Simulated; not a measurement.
# Y8SCl23: the cost of one run

Method: DFT, PBE, plane-wave PAW, default files, scalar-relativistic, as far as a step names no other.

## 1. Starting point

The structure is monoclinic, space group Cm (No. 8). The conventional cell has a = 12.880 Å, b = 23.880 Å, c = 7.578 Å, α = 90.00°, β = 121.51°, γ = 90.00°. Around Y (site symmetry 1) lie 6 Cl at 2.58 to 2.69 Å. Around Y (site symmetry 1) lie 5 Cl at 2.58 to 2.69 Å and 1 S at 2.63 Å. Around S (site symmetry m) lie 2 Y at 2.63 Å. Around Cl (site symmetry m) lie 2 Y at 2.63 Å. Cl (site symmetry 1) has 2 Y at 2.63 Å as nearest neighbours. Only part of the 18 independent sites is listed.

Structure file:

```
Y S Cl
1.0
    -2.30789   11.94000    6.01226
    -2.30789  -11.94000    6.01226
     9.22789    0.00000   -6.01226
Y S Cl
8 1 23
Cartesian
  3.4600 -3.9880 0.0000
  1.1521 -3.9880 6.0123
  -2.3079 1.9820 6.0123
  -2.3079 -9.9580 6.0123
  3.4600 3.9880 0.0000
  1.1521 3.9880 6.0123
  -2.3079 9.9580 6.0123
  -2.3079 -1.9820 6.0123
  0.8901 0.0000 1.4850
  -1.4178 0.0000 7.4973
  4.3501 5.9700 1.4850
  4.3501 -5.9700 1.4850
  3.7220 0.0000 4.5272
  6.0299 0.0000 -1.4850
  0.2620 -5.9700 4.5272
  0.2620 5.9700 4.5272
  -0.1693 2.1373 4.5693
  -0.1693 -9.8027 4.5693
  5.5986 -3.8327 -1.4429
  3.2907 -3.8327 4.5693
  4.7814 2.1373 1.4429
  4.7814 -9.8027 1.4429
  1.3214 -3.8327 1.4429
  -0.9865 -3.8327 7.4552
  4.7814 -2.1373 1.4429
  4.7814 9.8027 1.4429
  -0.9865 3.8327 7.4552
  1.3214 3.8327 1.4429
  -0.1693 -2.1373 4.5693
  -0.1693 9.8027 4.5693
  3.2907 3.8327 4.5693
  5.5986 3.8327 -1.4429
```

Atom 9 of the input is the impurity.

## 2. First run, atoms as given

Input file input.yaml:

```yaml
crystal:
  lattice:
    - [-2.30789, 11.94, 6.01226]
    - [-2.30789, -11.94, 6.01226]
    - [9.22789, 0.0, -6.01226]
  atoms:
    - { symbol: "Y", position: [0.083, 0.417, 0.5] }
    - { symbol: "Y", position: [0.583, 0.917, 0.5] }
    - { symbol: "Y", position: [0.583, 0.417, 0.0] }
    - { symbol: "Y", position: [0.083, 0.917, 0.0] }
    - { symbol: "Y", position: [0.417, 0.083, 0.5] }
    - { symbol: "Y", position: [0.917, 0.583, 0.5] }
    - { symbol: "Y", position: [0.917, 0.083, 0.0] }
    - { symbol: "Y", position: [0.417, 0.583, 0.0] }
    - { symbol: S, position: [0.229, 0.229, 0.211] }
    - { symbol: Cl, position: [0.729, 0.729, 0.211] }
    - { symbol: Cl, position: [0.729, 0.229, 0.711] }
    - { symbol: Cl, position: [0.229, 0.729, 0.711] }
    - { symbol: Cl, position: [0.771, 0.771, 0.789] }
    - { symbol: Cl, position: [0.271, 0.271, 0.789] }
    - { symbol: Cl, position: [0.271, 0.771, 0.289] }
    - { symbol: Cl, position: [0.771, 0.271, 0.289] }
    - { symbol: Cl, position: [0.584, 0.405, 0.229] }
    - { symbol: Cl, position: [0.084, 0.905, 0.229] }
    - { symbol: Cl, position: [0.084, 0.405, 0.729] }
    - { symbol: Cl, position: [0.584, 0.905, 0.729] }
    - { symbol: Cl, position: [0.595, 0.416, 0.771] }
    - { symbol: Cl, position: [0.095, 0.916, 0.771] }
    - { symbol: Cl, position: [0.095, 0.416, 0.271] }
    - { symbol: Cl, position: [0.595, 0.916, 0.271] }
    - { symbol: Cl, position: [0.416, 0.595, 0.771] }
    - { symbol: Cl, position: [0.916, 0.095, 0.771] }
    - { symbol: Cl, position: [0.916, 0.595, 0.271] }
    - { symbol: Cl, position: [0.416, 0.095, 0.271] }
    - { symbol: Cl, position: [0.405, 0.584, 0.229] }
    - { symbol: Cl, position: [0.905, 0.084, 0.229] }
    - { symbol: Cl, position: [0.905, 0.584, 0.729] }
    - { symbol: Cl, position: [0.405, 0.084, 0.729] }
total_charge: -1
kpoints:
  mp_grid: { grid: [3, 3, 3] }
scf:
  occupations: { method: fermi_dirac, width: 0.01 }
hamiltonian:
  xc: pbe
  pseudopotentials: { kind: paw }
output:
  forces: true
  stress: true
  populations: true
  efg:
    quadrupole_moments_barn: { S: -0.0694, Cl: -0.08112 }
    contact_densities: true
  write_density: true
  write_potential: true
  elf: true
  volumetric_format: npy
```

The run is started by

```bash
$ dft run input.yaml --threads 4 --pin off --max-ram 8192MiB --backend cpu --events-out ev --progress --plain --runs-dir out
```

Q: Estimate wall time and peak memory on 4 threads of an x86-64 CPU, shared host.

About 73 s, with a peak of 3.7 GiB.
